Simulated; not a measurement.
# CH7NO3Si: molecular dynamics, part 2 of 2

Aim: follow the molecule's vibrations and see whether its bonds hold. The start is relaxed first. Runs: 250 steps of 0.25 fs under a Nosé-Hoover thermostat at 50 K; 250 steps of 0.5 fs under a Langevin thermostat at 700 K. SMILES of the start: CO[Si](N)(O)O.

RKS PBE/STO-3G.

## (9) Run 2

250 steps of 0.5 fs under a Langevin thermostat at 700 K, starting from the last frame of an earlier run, with new velocities. H is given a mass of 10 u.

The input, input.yaml:

```yaml
crystal:
  periodic: [false, false, false]
  atoms:
    - { symbol: Si, position_ang: [-0.120846, -0.193632, -0.053571] }
    - { symbol: O, position_ang: [0.241131, -0.400181, 1.662864] }
    - { symbol: C, position_ang: [-1.05212, -0.332802, 2.387008] }
    - { symbol: H, position_ang: [-1.629871, -1.305424, 2.301983] }
    - { symbol: H, position_ang: [-0.843998, -0.139769, 3.470028] }
    - { symbol: H, position_ang: [-1.718543, 0.477796, 2.040185] }
    - { symbol: O, position_ang: [1.456266, -0.30174, -0.731409] }
    - { symbol: H, position_ang: [2.060502, 0.0576, 0.044601] }
    - { symbol: O, position_ang: [-0.786351, 1.371426, -0.400057] }
    - { symbol: H, position_ang: [-1.822013, 1.181201, -0.40873] }
    - { symbol: "N", position_ang: [-1.228669, -1.445123, -0.73048] }
    - { symbol: H, position_ang: [-0.809154, -2.409052, -0.726413] }
    - { symbol: H, position_ang: [-1.405973, -1.204885, -1.748314] }
basis:
  gaussian: { orbitals: STO-3G }
hamiltonian:
  xc: pbe
md:
  timestep: 0.5
  n_steps: 250
  ensemble: nvt_langevin
  temperature: 700.0
  initial_velocities: maxwell_boltzmann
  seed: 85525
  friction: 0.001
  masses: [{ species: H, mass: 10.0 }]
```

Started as:

```
$ dft run input.yaml --threads 1 --pin off --max-ram 2048MiB --backend cpu --events-out ev --progress --plain --runs-dir out
```

The program printed, shortened:

```text
Warning: RAYON_NUM_THREADS=1 ignored (pool sized by the plan → 1); use --threads N
[...]
Functional definition: PBE
[...]
598 factors; integrals over basis functions are off by at most 1.4e-5 eV
[...]
mean field -16437.15641512 eV, -604.0543567509 hartree, gradient 4.5e-5 eV, S^2 0.000000; 0 other end points of the search recorded, 0 dependent functions left out
[...]
reference -16437.15644113 eV, -604.0543577069 hartree; 29, 29 occupied and 12, 12 virtual orbitals, 598 factors
md step     0: t =     0.00 fs  T =   646.2 K  F+E_penalty+E_count = -16437.15641512 eV  E_kin = 1.085784 eV  (25 SCF iters)
[...]
md step    31: t =    15.50 fs  T =   389.6 K  F+E_penalty+E_count = -16436.74010644 eV  E_kin = 0.654675 eV  (22 SCF iters)
[...]
md step    62: t =    31.00 fs  T =   377.2 K  F+E_penalty+E_count = -16436.70578705 eV  E_kin = 0.633757 eV  (22 SCF iters)
[...]
md step    93: t =    46.50 fs  T =   544.9 K  F+E_penalty+E_count = -16436.90226618 eV  E_kin = 0.915628 eV  (22 SCF iters)
[...]
md step   122: t =    61.00 fs  T =   338.1 K  F+E_penalty+E_count = -16436.49547917 eV  E_kin = 0.568215 eV  (23 SCF iters)
md step   123: t =    61.50 fs  T =   339.2 K  F+E_penalty+E_count = -16436.50977367 eV  E_kin = 0.570034 eV  (23 SCF iters)
```

## (10) The output, continued: dynamics from the last frame of an earlier run

Output, continued, shortened:

```text
md step   124: t =    62.00 fs  T =   346.3 K  F+E_penalty+E_count = -16436.52655519 eV  E_kin = 0.581876 eV  (23 SCF iters)
[...]
md step   155: t =    77.50 fs  T =   440.2 K  F+E_penalty+E_count = -16436.70895645 eV  E_kin = 0.739669 eV  (28 SCF iters)
[...]
md step   186: t =    93.00 fs  T =   533.1 K  F+E_penalty+E_count = -16436.87948876 eV  E_kin = 0.895854 eV  (29 SCF iters)
[...]
md step   217: t =   108.50 fs  T =   414.5 K  F+E_penalty+E_count = -16436.69162956 eV  E_kin = 0.696581 eV  (22 SCF iters)
[...]
md step   248: t =   124.00 fs  T =   489.4 K  F+E_penalty+E_count = -16436.79455094 eV  E_kin = 0.822420 eV  (27 SCF iters)
md step   249: t =   124.50 fs  T =   484.9 K  F+E_penalty+E_count = -16436.78079007 eV  E_kin = 0.814752 eV  (27 SCF iters)
[...]
Atom 3 at    -1.897714    -0.603206     2.479216 Å, force     0.258603    -0.032597     0.178327 eV/Å
Atom 4 at    -0.476273     0.207674     3.394822 Å, force    -0.534771    -0.780895    -0.658886 eV/Å
Atom 5 at    -1.153270     0.961785     1.955750 Å, force    -0.396208     0.173860    -0.068360 eV/Å
Atom 6 at     1.283521    -0.663942    -1.026168 Å, force    -0.339893     0.033029     0.366907 eV/Å
Atom 7 at     1.528429     0.315568    -1.274943 Å, force     0.041648    -0.187682    -0.011890 eV/Å
Atom 8 at    -0.339987     1.242236    -0.381932 Å, force    -0.672005     3.314724    -0.393339 eV/Å
Atom 9 at    -1.341948     1.430624    -0.327167 Å, force    -0.159308     0.276675    -0.124635 eV/Å
Atom 10 at    -1.569909    -1.244180    -0.695060 Å, force    -1.252814    -0.745647     0.980467 eV/Å
Atom 11 at    -1.807199    -2.020720     0.001720 Å, force    -0.294825     0.824264     0.834774 eV/Å
Atom 12 at    -1.224765    -1.927254    -1.377856 Å, force     0.850588    -0.513951    -2.266793 eV/Å
Dipole moment:    -0.249596     0.061633     0.014392 e Å
```

Wall time 19 min (1 thread of Arm Neoverse N1, shared host); peak memory 0.096 GiB.

## (11) What the atoms did

The trajectory, every 13 steps (energies from step 0):

```csv
time (fs),T (K),potential energy change (meV/atom)
0.0,646,0.0
6.5,456,25.4
13.0,349,37.1
19.5,479,20.6
26.0,465,23.3
32.5,371,36.3
39.0,460,29.2
45.5,557,18.0
52.0,450,35.2
58.5,317,52.1
65.0,409,38.3
71.5,482,29.0
78.0,434,35.8
84.5,346,42.4
91.0,514,22.4
97.5,484,26.6
104.0,345,44.3
110.5,468,28.6
117.0,594,16.7
123.5,493,26.7
125.0,476,29.8
```

time (fs), T (K) and a bar:
```
      0.0        646 ##############################
      5.5        484 ###############
     11.0        330 
     16.5        412 ########
     21.5        498 ################
     27.0        452 ############
     32.5        371 ####
     38.0        425 #########
     43.5        539 ####################
     49.0        488 ###############
     54.5        384 #####
     60.0        327 
     65.0        409 ########
     70.5        493 ################
     76.0        465 #############
     81.5        336 #
     87.0        414 ########
     92.5        525 ###################
     98.0        487 ###############
    103.5        358 ###
    108.5        415 ########
    114.0        555 #####################
    119.5        566 ######################
    125.0        476 ##############
```

## (12) Frames from the trajectory

Positions (Å) and forces (eV/Å):

```xyz
13
time_fs=15.5 T=390 dE=0.4163
Si   -0.154   -0.205   -0.024    1.513   -0.304   -1.243
O     0.262   -0.402    1.698   -0.054    0.035   -0.965
C    -1.022   -0.308    2.404   -0.340    0.903    0.271
H    -1.597   -1.258    2.289   -0.320    0.077    0.391
H    -0.888   -0.033    3.493    0.269   -0.637   -0.471
H    -1.625    0.546    1.996   -0.362   -0.260    0.099
O     1.430   -0.528   -0.807   -1.476    0.924    1.155
H     1.972    0.094   -0.170    0.472   -0.186   -0.275
O    -0.773    1.395   -0.385   -0.419   -0.784    0.418
H    -1.794    1.159   -0.304    0.460    0.403   -0.182
N    -1.325   -1.407   -0.760    0.493    0.054    1.298
H    -0.751   -2.310   -0.523   -0.898    0.479   -1.372
H    -1.335   -1.236   -1.834    0.663   -0.704    0.876
13
time_fs=31.0 T=377 dE=0.4506
Si   -0.122   -0.224   -0.064   -1.841    1.023    1.407
O     0.248   -0.382    1.619   -0.424    0.014    0.771
C    -1.018   -0.223    2.386    0.038    0.172   -0.692
H    -1.601   -1.167    2.351   -0.496   -0.136   -0.169
H    -0.851   -0.042    3.467    0.576    0.253    0.091
H    -1.649    0.630    1.989    0.098   -0.440    0.354
O     1.291   -0.650   -0.768    2.134   -0.086   -1.308
H     1.963    0.058   -0.456    0.305   -0.069   -0.028
O    -0.766    1.331   -0.335    1.330    0.986   -0.272
H    -1.756    1.182   -0.223   -1.054   -0.276   -0.033
N    -1.391   -1.319   -0.683    0.301   -1.520   -0.842
H    -0.853   -2.227   -0.544   -0.405   -1.050    1.167
H    -1.154   -1.389   -1.730   -0.562    1.128   -0.445
13
time_fs=47.0 T=531 dE=0.2677
Si   -0.162   -0.216   -0.039    1.352   -1.181   -1.181
O     0.211   -0.378    1.618    0.190   -0.186    0.077
C    -1.019   -0.166    2.360   -0.636   -0.697    0.491
H    -1.687   -1.079    2.381    0.197    0.215   -0.068
H    -0.703    0.010    3.398   -0.127    0.282    0.679
H    -1.673    0.680    2.031    0.205    0.188    0.025
O     1.322   -0.753   -0.836   -0.108    1.235    0.180
H     2.050    0.018   -0.776   -1.092   -0.613    0.209
O    -0.739    1.380   -0.286   -0.334    0.186   -0.214
H    -1.754    1.196   -0.152    0.164    0.263   -0.248
N    -1.412   -1.409   -0.691    0.088    1.832   -0.075
H    -1.056   -2.344   -0.381    0.414   -0.982    0.114
H    -1.080   -1.372   -1.713   -0.312   -0.542    0.014
13
time_fs=62.5 T=346 dE=0.6112
Si   -0.118   -0.279   -0.061    0.303    1.706   -0.551
O     0.171   -0.390    1.638    0.238   -0.523   -0.351
C    -1.051   -0.130    2.408    0.763   -0.093    0.349
H    -1.770   -1.007    2.417    0.406    0.355    0.396
H    -0.609    0.121    3.413   -0.958   -0.438    0.068
H    -1.627    0.760    2.081   -0.174    0.324   -0.190
O     1.318   -0.773   -0.916   -1.046   -0.558    0.240
H     2.017   -0.044   -1.042    0.003    0.895    0.388
O    -0.706    1.455   -0.271    0.019   -2.189   -0.019
H    -1.730    1.236   -0.123    0.593    0.282   -0.254
N    -1.363   -1.415   -0.694   -0.069   -0.751    0.745
H    -1.256   -2.442   -0.237    0.182    2.108   -1.652
H    -1.108   -1.423   -1.747   -0.259   -1.116    0.832
13
time_fs=78.0 T=434 dE=0.4651
Si   -0.082   -0.262   -0.107   -0.594   -1.054    1.613
O     0.152   -0.468    1.627    0.325   -0.319   -0.035
C    -1.018   -0.086    2.436    0.412    1.021    0.007
H    -1.781   -0.885    2.532   -0.226   -0.370   -0.029
H    -0.673    0.180    3.478    0.078   -0.415   -0.420
H    -1.556    0.846    2.099    0.115   -0.273   -0.196
O     1.272   -0.783   -0.989    0.227   -0.056   -0.088
H     1.893    0.001   -1.194    0.178    0.513    0.166
O    -0.638    1.314   -0.260    1.040    1.625   -0.760
H    -1.643    1.299   -0.158   -0.748   -0.463   -0.047
N    -1.330   -1.346   -0.666   -1.276   -0.745   -0.044
H    -1.406   -2.317   -0.293    0.089   -0.144    1.647
H    -1.182   -1.663   -1.633    0.381    0.680   -1.814
13
time_fs=94.0 T=525 dE=0.2806
Si   -0.079   -0.313   -0.066   -1.042   -0.121   -1.529
O     0.175   -0.590    1.630   -0.585    0.404    1.120
C    -0.971   -0.025    2.442   -0.523   -0.795   -0.639
H    -1.784   -0.782    2.612   -0.004   -0.057   -0.708
H    -0.711    0.183    3.490    1.165    0.360    0.298
H    -1.469    0.904    2.050    0.381   -0.234   -0.134
O     1.276   -0.772   -1.067    0.298    1.169    0.318
H     1.782    0.132   -1.294   -0.618   -0.833    0.452
O    -0.534    1.350   -0.320    0.620   -0.240   -0.021
H    -1.556    1.314   -0.217   -0.227   -0.149   -0.095
N    -1.454   -1.354   -0.724    0.612    1.204   -0.592
H    -1.511   -2.181   -0.093   -0.125   -1.036    0.312
H    -1.188   -1.763   -1.699    0.047    0.331    1.219
13
time_fs=109.5 T=443 dE=0.4166
Si   -0.118   -0.378   -0.111   -0.108    2.097    0.809
O     0.143   -0.670    1.703    0.108    0.081   -1.902
C    -0.961   -0.019    2.444    0.095   -0.747   -0.262
H    -1.842   -0.728    2.545    0.171    0.564    0.071
H    -0.574    0.214    3.466   -0.139   -0.041   -0.037
H    -1.290    0.931    1.971   -0.277    0.240    0.089
O     1.277   -0.692   -1.071   -0.216   -1.079    0.314
H     1.663    0.219   -1.317   -0.032    0.655    0.135
O    -0.424    1.390   -0.369   -0.575   -1.996    0.501
H    -1.471    1.344   -0.266    0.536    0.346   -0.211
N    -1.571   -1.325   -0.743    1.008    0.064    0.551
H    -1.635   -2.077    0.058   -0.030   -0.010   -1.574
H    -1.165   -1.804   -1.653   -0.542   -0.174    1.518
13
time_fs=125.0 T=476 dE=0.3878
Si   -0.164   -0.339   -0.116    1.678   -3.052    0.494
O     0.100   -0.727    1.560   -0.031   -0.201    0.288
C    -0.926   -0.047    2.374    0.851    0.891    0.381
H    -1.898   -0.603    2.479    0.259   -0.033    0.178
H    -0.476    0.208    3.395   -0.535   -0.781   -0.659
H    -1.153    0.962    1.956   -0.396    0.174   -0.068
O     1.284   -0.664   -1.026   -0.340    0.033    0.367
H     1.528    0.316   -1.275    0.042   -0.188   -0.012
O    -0.340    1.242   -0.382   -0.672    3.315   -0.393
H    -1.342    1.431   -0.327   -0.159    0.277   -0.125
N    -1.570   -1.244   -0.695   -1.253   -0.746    0.981
H    -1.807   -2.021    0.002   -0.295    0.824    0.835
H    -1.225   -1.927   -1.378    0.851   -0.514   -2.267
```

On run 2: Against a set 700 K the second half averages 458 K with a spread of 71 K; 31 meV/atom has gone into potential energy, and a thermostat that acts over some 1000 fs has not made it up in 125 fs. The bonds all hold.

## (13) Results

The summary covers parts 1 to 2.

| quantity | value |
| --- | --- |
| relaxation of the start | 15 moves, 0.835 eV lower |
| run 1: length | 250 steps of 0.25 fs |
| run 1: temperature, first and last step | 50 and 44 K |
| run 1: temperature, second half | mean 50 K, from 27 to 82 K |
| run 1: potential energy, second half | +7 meV/atom from this run's first step |
| run 1: largest change of the conserved energy | 0.02 meV/atom |
| run 1: bonds formed or broken | 0 |
| run 2: length | 250 steps of 0.5 fs |
| run 2: temperature, first and last step | 646 and 476 K |
| run 2: temperature, second half | mean 458 K, from 330 to 594 K |
| run 2: potential energy, second half | +31 meV/atom from this run's first step |
| run 2: bonds formed or broken | 0 |

What this shows: Mean temperatures of the second halves: 50 K, 458 K. No bond formed or broke in any run. 125 fs on 13 atoms is far too short and small for converged averages. The basis is very small, so the numbers are rough.
